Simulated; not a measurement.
Working through an atomisation energy of CH₇AsGeS, SMILES C[S][GeH2][AsH2]

Program: the Python package of the program (0.2.0).

The cells in order, each with its output:

In [1]:
```python
from collections import Counter
from dataclasses import dataclass

import dft as az
```

In [2]:
```python
@dataclass(frozen=True)
class Settings:
    basis_set: str = "6-31G*"
    functional: str = "r2scan0"
```

In [3]:
```python
settings = Settings()
```

In [4]:
```python
def energy_of(molecule, charge=0, unpaired=0):
    calc = (
        molecule.calculation()
        .basis(gaussian=settings.basis_set)
        .functional(settings.functional)
        .accuracy("medium")
    )
    if charge:
        calc = calc.charge(charge)
    if unpaired:
        calc = calc.spin("collinear", total=unpaired)
    report = calc.run(threads=1).report
    if report["published_state_doubts"]:
        print("  doubts:", report["published_state_doubts"])
    return report["free_energy_ev"]
```

In [5]:
```python
geometry_ang = [
    ("C", (1.62, 0.5478, 0.832)),
    ("S", (1.6173, -1.0888, 0.0397)),
    ("Ge", (-0.5954, -1.1375, -0.2014)),
    ("As", (-1.2761, 0.4879, -1.8293)),
    ("H", (1.226, 1.312, 0.1308)),
    ("H", (2.6616, 0.8159, 1.103)),
    ("H", (1.0039, 0.528, 1.755)),
    ("H", (-1.2791, -0.8316, 1.1558)),
    ("H", (-1.0236, -2.5469, -0.6834)),
    ("H", (-1.166, 1.6558, -0.7956)),
    ("H", (-2.7885, 0.2574, -1.5065)),
]
geometry = az.Crystal.molecule()
for symbol, xyz in geometry_ang:
    geometry = geometry.atom(symbol, xyz)
```

In [6]:
```python
# unpaired electrons of the ground-state atoms
unpaired = {"C": 2, "S": 2, "Ge": 2, "As": 3, "H": 1}
counts = Counter(site.symbol for site in geometry.cartesian_sites)
atom_energy = {s: energy_of(az.Crystal.molecule().atom(s, (0, 0, 0)), 0, unpaired[s]) for s in counts}
whole = energy_of(geometry, 0, 0)
for s, e in atom_energy.items():
    print(f"{s:2s} x{counts[s]}  {e:14.5f} eV")
print(f"CH7AsGeS: {whole:.5f} eV")
split = sum(counts[s] * e for s, e in atom_energy.items()) - whole
print(f"atomisation energy (no zero-point term): {23.060548 * split:.1f} kcal/mol, {split / sum(counts.values()):.3f} eV an atom")
```
```text
C  x1     -1029.18038 eV
S  x1    -10831.69893 eV
Ge x1    -56507.38770 eV
As x1    -60831.18879 eV
H  x7       -13.55743 eV
CH7AsGeS: -129327.51069 eV
atomisation energy (no zero-point term): 764.5 kcal/mol, 3.014 eV an atom
```

764.5 kcal/mol from the electronic energies, without the zero-point term.

Caveats:
- These settings explore the input space; basis and method may be short of convergence.
- The geometry is a force-field or estimated start, not a minimum of this method, and the basis set is short of its limit. All parts are taken at fixed geometry, without zero-point energy.
- Run time: 16 s on 1 thread of Intel(R) Xeon(R) Platinum 8375C CPU @ 2.90GHz (Ice Lake) (shared host), peak memory 0.39 GiB.

(Lines on the test bed's own set-up are left out of the output.)
